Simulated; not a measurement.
# La2Pd2Pb: a Pd atom hops into a vacancy

One Pd atom is taken out of a 1×1×2 supercell of La2Pd2Pb. How high is the barrier for its neighbour Pd1, 2.77 Å away, to move into the hole? The program relaxes both ends, then the band.

All numbers below are computed with an electronic-structure code (DFT PBE, plane waves, PAW, scalar-relativistic, no spin polarisation).

### 1 The starting structure

The cell holds 19 atoms (La8Pb4Pd7): a = 7.932 Å, b = 7.932 Å, c = 7.849 Å, α = 90.00°, β = 90.00°, γ = 90.00°.

The empty site lies at (4.92, 8.91, 0.03) Å, and Pd1 starts at (2.96, 6.95, -0.02) Å. All atoms were shaken by about 0.02 Å to break the symmetry.

Structure file:

```xyz
19
Lattice="7.9324 0.0000 0.0000 0.0000 7.9324 0.0000 0.0000 0.0000 7.8489" Properties=species:S:1:pos:R:3 pbc="T T T"
Pd    2.9630    6.9472   -0.0153
Pd    0.9727    2.9910    0.0315
Pd    6.9589    4.9556   -0.0255
Pb   -0.0464   -0.0042    0.0263
Pb    3.9671    3.9702   -0.0021
La    1.3956    5.3770    1.9391
La    2.5506    1.3785    1.9819
La    6.5605    2.5864    1.9770
La    5.3970    6.5522    2.0036
Pd    2.9709    6.9570    3.9389
Pd    0.9704    2.9669    3.9216
Pd    4.9209    0.9808    3.9438
Pd    6.9814    4.9622    3.9204
Pb   -0.0278   -0.0375    3.9076
Pb    3.9664    3.9759    3.9303
La    1.3952    5.4016    5.8712
La    2.5513    1.3665    5.8892
La    6.5113    2.5629    5.8992
La    5.3865    6.5338    5.8524
```

### 2 Nudged elastic band

crystal.atoms is the first end and neb.final_atoms the second, which differs in Pd1 alone.

Contents of input.yaml:

```yaml
crystal:
  lattice:
    - [7.932388, 0.0, 0.0]
    - [0.0, 7.932388, 0.0]
    - [0.0, 0.0, 7.848886]
  atoms:
    - { symbol: Pd, position: [0.37352882, 0.87579751, -0.00195276] }
    - { symbol: Pd, position: [0.1226276, 0.37706027, 0.00401781] }
    - { symbol: Pd, position: [0.87727952, 0.62472467, -0.00325035] }
    - { symbol: Pb, position: [-0.00584913, -0.00052374, 0.00334985] }
    - { symbol: Pb, position: [0.50011435, 0.50050218, -0.00027057] }
    - { symbol: La, position: [0.17593188, 0.67785035, 0.24705268] }
    - { symbol: La, position: [0.32153904, 0.17377519, 0.25250426] }
    - { symbol: La, position: [0.82705829, 0.3260548, 0.25187953] }
    - { symbol: La, position: [0.68037357, 0.82600417, 0.25526831] }
    - { symbol: Pd, position: [0.37452727, 0.87703738, 0.5018383] }
    - { symbol: Pd, position: [0.12232944, 0.37402577, 0.49963679] }
    - { symbol: Pd, position: [0.62035677, 0.12364199, 0.5024659] }
    - { symbol: Pd, position: [0.88010831, 0.62556195, 0.49948761] }
    - { symbol: Pb, position: [-0.00350802, -0.00472146, 0.49785529] }
    - { symbol: Pb, position: [0.50001971, 0.50122119, 0.50074168] }
    - { symbol: La, position: [0.17588344, 0.68094902, 0.74803221] }
    - { symbol: La, position: [0.32163132, 0.17227401, 0.75032517] }
    - { symbol: La, position: [0.82084625, 0.32309239, 0.75160307] }
    - { symbol: La, position: [0.67904829, 0.82368022, 0.74563949] }
kpoints:
  mp_grid: { grid: [2, 2, 2] }
magnetization:
  spin_polarized: false
scf:
  occupations: { method: gaussian, width: 0.1 }
hamiltonian:
  pseudopotentials: { kind: paw }
  xc: pbe
basis:
  ecutwfc: 420
neb:
  images: 3
  relax_end_points: true
  climbing: true
  f_tol: 0.1
  max_iterations: 40
  order_check: false
  final_atoms:
    - { symbol: Pd, position: [0.62008454, 1.12285107, 0.00403755] }
    - { symbol: Pd, position: [0.1226276, 0.37706027, 0.00401781] }
    - { symbol: Pd, position: [0.87727952, 0.62472467, -0.00325035] }
    - { symbol: Pb, position: [-0.00584913, -0.00052374, 0.00334985] }
    - { symbol: Pb, position: [0.50011435, 0.50050218, -0.00027057] }
    - { symbol: La, position: [0.17593188, 0.67785035, 0.24705268] }
    - { symbol: La, position: [0.32153904, 0.17377519, 0.25250426] }
    - { symbol: La, position: [0.82705829, 0.3260548, 0.25187953] }
    - { symbol: La, position: [0.68037357, 0.82600417, 0.25526831] }
    - { symbol: Pd, position: [0.37452727, 0.87703738, 0.5018383] }
    - { symbol: Pd, position: [0.12232944, 0.37402577, 0.49963679] }
    - { symbol: Pd, position: [0.62035677, 0.12364199, 0.5024659] }
    - { symbol: Pd, position: [0.88010831, 0.62556195, 0.49948761] }
    - { symbol: Pb, position: [-0.00350802, -0.00472146, 0.49785529] }
    - { symbol: Pb, position: [0.50001971, 0.50122119, 0.50074168] }
    - { symbol: La, position: [0.17588344, 0.68094902, 0.74803221] }
    - { symbol: La, position: [0.32163132, 0.17227401, 0.75032517] }
    - { symbol: La, position: [0.82084625, 0.32309239, 0.75160307] }
    - { symbol: La, position: [0.67904829, 0.82368022, 0.74563949] }
```

Run with:

```bash
> dft run input.yaml --threads 4 --pin off --max-ram 8192MiB --backend cpu --events-out ev --progress --plain --runs-dir out
```

The program printed, cut to the lines that bear on the results:

```text
Warning: neb: disabling space-group detection — the band's intermediate images generally break the endpoint symmetry, so no spatial operation reduces the k-mesh or symmetrises the density, except that a semilocal band can use its path's symmetry ahead of convergence; time reversal is [...]
Warning: RAYON_NUM_THREADS=4 ignored (pool sized by the plan → 4); use --threads N
[...]
Pseudopotentials: kind: paw
Pseudopotential: Pd, paw, valence charge 18, recommended cutoff 420 eV (normal), Pd.paw
Pseudopotential: Pb, paw, valence charge 14, recommended cutoff 420 eV (normal), Pb.paw
Pseudopotential: La, paw, valence charge 11, recommended cutoff 420 eV (normal), La.paw
Functional definition: PBE
[...]
parallel-image band execution: 3 concurrent image workers
NEB image 0
Crystal: 19 atoms, lattice volume = 493.874 Å³
Basis set: ecut = 420 eV, 9699 PW (Γ), exchange–correlation on 108×108×108 points (8 copies of the dense FFT grid, shifted against one another)
Bands: 162, of which v1, the nominal top of the filled ones, is band 135 counted from 1 (134 counted from 0)
Symmetry: 1 space group operations
k-points: 8
[...]
SCF iter   1: F=—  HF=-146451.318536 eV  |F-HF|=—  |Δ(HF+E_count)|=         —  Δρ=4.27e-3  dr2=2.44e-1  ethr=1.77e-3  ⟨swp⟩=9.6  Hψ=6481  notcnv=0
[...]
NSCF: frozen V_eff on 8 k-points
NEB image 4
[...]
NSCF: frozen V_eff on 8 k-points
NEB end point (image 0): max|allowed force component| = 3.383e-1 eV/Å (the criterion of neb.relax_end_points is 2.000e-2)
NEB end point (image 4): max|allowed force component| = 2.979e-1 eV/Å (the criterion of neb.relax_end_points is 2.000e-2)
NEB image 0, for its relaxation
[...]
NEB image 0, for its relaxation
[...]
SCF iter   6: F=—  HF=-146451.358650 eV  |F-HF|=—  |Δ(HF+E_count)|=   3.81e-4  Δρ=3.50e-4  dr2=9.02e-4  ethr=1.24e-6  ⟨swp⟩=2.0  Hψ=2222  notcnv=0  defer=143
```

### 3 More of the same log

The log, continued, cut to the lines that bear on the results:

```text
SCF iter   7: F=—  HF=-146451.358546 eV  |F-HF|=—  |Δ(HF+E_count)|=   1.04e-4  Δρ=1.27e-4  dr2=1.23e-4  ethr=3.34e-7  ⟨swp⟩=2.0  Hψ=2153  notcnv=0  defer=143
[...]
NEB image 0, for its relaxation
[...]
NEB image 0, for its relaxation
[...]
NEB image 0
[...]
NSCF: frozen V_eff on 8 k-points
NEB end point (image 0): relaxed in 33 SCF iterations, 0.123382 eV lower, largest move of an atom 0.109 Å; not tested for a saddle point
NEB image 4, for its relaxation
[...]
NEB image 4, for its relaxation
[...]
NEB image 4, for its relaxation
[...]
NEB image 4, for its relaxation
[...]
NEB image 4
[...]
SCF iter   2: F=—  HF=-146451.413956 eV  |F-HF|=—  |Δ(HF+E_count)|=   2.60e-4  Δρ=1.21e-6  dr2=1.14e-8  ethr=1.86e-11  ⟨swp⟩=4.0  Hψ=4582  notcnv=0
```

### 4 More of the same log

Output, continued, cut to the lines that bear on the results:

```text
SCF iter   3: F=-146451.413956 eV  HF=-146451.413956 eV  |F-HF|=1.16e-9  |Δ(HF+E_count)|=  4.07e-10  Δρ=7.18e-7  dr2=5.02e-9  ethr=4.24e-12  ⟨swp⟩=2.0  Hψ=3877  notcnv=0
[...]
NSCF: frozen V_eff on 8 k-points
NEB end point (image 4): relaxed in 34 SCF iterations, 0.098128 eV lower, largest move of an atom 0.077 Å; not tested for a saddle point
NEB image 1
[...]
NEB image 2
[...]
NEB image 3
[...]
SCF iter  11: F=-146451.020298 eV  HF=-146451.020298 eV  |F-HF|=4.92e-9  |Δ(HF+E_count)|=   5.62e-9  Δρ=1.08e-6  dr2=1.04e-8  ethr=3.70e-11  ⟨swp⟩=4.4  Hψ=4589  notcnv=0
[...]
NEB iter   1: max|band force component| = 4.576e-1 eV/Å  barrier→ = 0.7892 eV  barrier← = 0.7895 eV  CI = image 2  Δτ_max = 0.1436 Å  (59 SCF iters)
[...]
NEB iter   2: max|band force component| = 4.510e-1 eV/Å  barrier→ = 0.7455 eV  barrier← = 0.7457 eV  CI = image 2  Δτ_max = 0.0616 Å  (30 SCF iters)
[...]
    - { symbol: La, position: [0.6808583554542548, 0.8187335416391028, 0.2565624373874803] }
    - { symbol: Pd, position: [0.37235025848525666, 0.8730502445139048, 0.5005081768530973] }
    - { symbol: Pd, position: [0.12272058947106948, 0.37686656043078953, 0.500506519971698] }
    - { symbol: Pd, position: [0.6264003075710728, 0.12710411633300814, 0.5005137352951275] }
    - { symbol: Pd, position: [0.8760505768455948, 0.6234351164003179, 0.5004881132867895] }
    - { symbol: Pb, position: [-0.0007056333924722825, 5.641416019902587e-5, 0.5006278368395852] }
    - { symbol: Pb, position: [0.49931040298559476, 0.5000514757059926, 0.5002456517623616] }
    - { symbol: La, position: [0.18006268383014967, 0.6806338402900399, 0.7561739831463573] }
    - { symbol: La, position: [0.3178893306277492, 0.18169673321749863, 0.7443848022694418] }
    - { symbol: La, position: [0.8185819255812137, 0.3195483151401186, 0.7561680547428321] }
    - { symbol: La, position: [0.680730308495955, 0.8184533204968472, 0.7443801559442716] }
```

Wall time 6.5 min (4 threads of Arm Neoverse V1, shared host); peak memory 3.2 GiB.

### 5 The band, image by image

The 3 inner images lie between the fixed ends 0 and 4. Energy is taken from image 0, and the path length is the program's own coordinate along the band.

| image | path (Å) | energy (eV) | Pd1 x y z (Å) | band force (eV/Å) |
| --- | --- | --- | --- | --- |
| 0 | 0.000 | 0.0000 | 3.00 6.97 0.00 | - |
| 1 | 0.681 | 0.3340 | 3.47 7.45 0.00 | 0.019 |
| 2* | 1.363 | 0.6636 | 3.96 7.93 0.00 | 0.031 |
| 3 | 2.044 | 0.3347 | 4.45 8.42 0.00 | 0.018 |
| 4 | 2.724 | -0.0002 | 4.92 8.90 0.00 | - |

The star marks the climbing image.

image, energy (eV) and a bar:
```
        0      0.000 
        1      0.334 ###############
        2      0.664 ##############################
        3      0.335 ###############
        4      0.000
```

How the highest energy settled:

| iteration | highest image above image 0 (eV) | largest band force (eV/Å) |
| --- | --- | --- |
| 1 | 0.7892 | 0.458 |
| 2 | 0.7455 | 0.451 |
| 3 | 0.6636 | 0.031 |

Positions of all images (Å):

```xyz
19
Lattice="7.932 0.000 0.000 0.000 7.932 0.000 0.000 0.000 7.849" Properties=species:S:1:pos:R:3 pbc="T T T" image=0 dE=0.0000
Pd    2.996    6.969    0.002
Pd    0.990    2.940    0.003
Pd    6.900    4.961    0.002
Pb    0.057    0.000   -0.006
Pb    3.961    4.030    0.012
La    1.359    5.340    1.966
La    2.582    1.396    1.968
La    6.533    2.565    1.937
La    5.366    6.564    1.967
Pd    2.956    6.927    3.927
Pd    0.962    2.927    3.928
Pd    4.989    1.028    3.927
Pd    6.887    4.934    3.927
Pb    0.011   -0.005    3.936
Pb    3.955    3.983    3.916
La    1.368    5.332    5.888
La    2.591    1.407    5.887
La    6.524    2.572    5.917
La    5.358    6.554    5.886
19
Lattice="7.932 0.000 0.000 0.000 7.932 0.000 0.000 0.000 7.849" Properties=species:S:1:pos:R:3 pbc="T T T" image=1 dE=0.3340
Pd    3.474    7.446    0.003
Pd    0.983    2.963    0.003
Pd    6.924    4.955    0.003
Pb    0.045   -0.010    0.001
Pb    3.950    4.018    0.006
La    1.408    5.382    1.932
La    2.549    1.437    1.991
La    6.494    2.531    1.924
La    5.399    6.524    1.991
Pd    2.954    6.926    3.928
Pd    0.952    2.957    3.928
Pd    4.972    1.011    3.928
Pd    6.917    4.924    3.928
Pb    0.011   -0.007    3.929
Pb    3.953    3.983    3.925
La    1.410    5.380    5.923
La    2.551    1.439    5.864
La    6.491    2.533    5.931
La    5.397    6.521    5.864
19
Lattice="7.932 0.000 0.000 0.000 7.932 0.000 0.000 0.000 7.849" Properties=species:S:1:pos:R:3 pbc="T T T" image=2 dE=0.6636
Pd    3.961    7.933    0.003
Pd    0.987    2.974    0.004
Pd    6.934    4.958    0.004
Pb   -0.005    0.001    0.002
Pb    3.961    3.967    0.006
La    1.426    5.400    1.922
La    2.521    1.439    2.014
La    6.496    2.534    1.921
La    5.401    6.495    2.014
Pd    2.954    6.925    3.928
Pd    0.973    2.989    3.928
Pd    4.969    1.008    3.928
Pd    6.949    4.945    3.928
Pb   -0.006    0.000    3.929
Pb    3.961    3.967    3.926
La    1.428    5.399    5.935
La    2.522    1.441    5.843
La    6.493    2.535    5.935
La    5.400    6.492    5.843
19
Lattice="7.932 0.000 0.000 0.000 7.932 0.000 0.000 0.000 7.849" Properties=species:S:1:pos:R:3 pbc="T T T" image=3 dE=0.3347
Pd    4.447    8.419    0.004
Pd    0.997    2.978    0.004
Pd    6.938    4.969    0.004
Pb   -0.056    0.011    0.003
Pb    3.971    3.917    0.006
La    1.429    5.402    1.925
La    2.523    1.410    1.992
La    6.514    2.552    1.933
La    5.372    6.497    1.992
Pd    2.951    6.923    3.929
Pd    1.006    3.011    3.929
Pd    4.968    1.008    3.929
Pd    6.970    4.977    3.929
Pb   -0.022    0.008    3.930
Pb    3.968    3.950    3.927
La    1.431    5.402    5.933
La    2.524    1.412    5.865
La    6.512    2.553    5.924
La    5.371    6.495    5.865
19
Lattice="7.932 0.000 0.000 0.000 7.932 0.000 0.000 0.000 7.849" Properties=species:S:1:pos:R:3 pbc="T T T" image=4 dE=-0.0002
Pd    4.924    8.897    0.004
Pd    1.020    2.968    0.005
Pd    6.929    4.992    0.005
Pb   -0.068    0.002    0.005
Pb    3.962    3.905    0.006
La    1.394    5.366    1.940
La    2.560    1.375    1.970
La    6.557    2.597    1.968
La    5.335    6.532    1.969
Pd    2.934    6.904    3.930
Pd    1.037    3.003    3.929
Pd    4.967    1.006    3.931
Pd    6.962    5.008    3.929
Pb   -0.025    0.007    3.929
Pb    3.969    3.949    3.929
La    1.394    5.366    5.920
La    2.558    1.377    5.888
La    6.557    2.598    5.890
La    5.336    6.531    5.889
```

### 6 What came out

| quantity | value |
| --- | --- |
| relaxation of the ends | 0.123 eV lower, moves up to 0.11 Å; 0.098 eV lower, moves up to 0.08 Å |
| barrier forwards | 0.66 eV |
| barrier backwards | 0.66 eV |
| second end relative to first | 0.000 eV |
| highest image | 2 of 0 to 4, climbing |
| band iterations | 3 |

In words: The barrier from the first end is 0.66 eV, 26 times kT at 300 K, which at an assumed attempt frequency of 10^13 s⁻¹ means a rate near 10^2 s⁻¹. Both ends agree in energy to 1 meV. The input switches the test of curvatures off, so the top was not shown to be a first-order saddle. The top still moved by 82 meV in the last iteration, which bounds the digits to trust. The cell of 19 atoms is small, so the barrier is not converged with size.
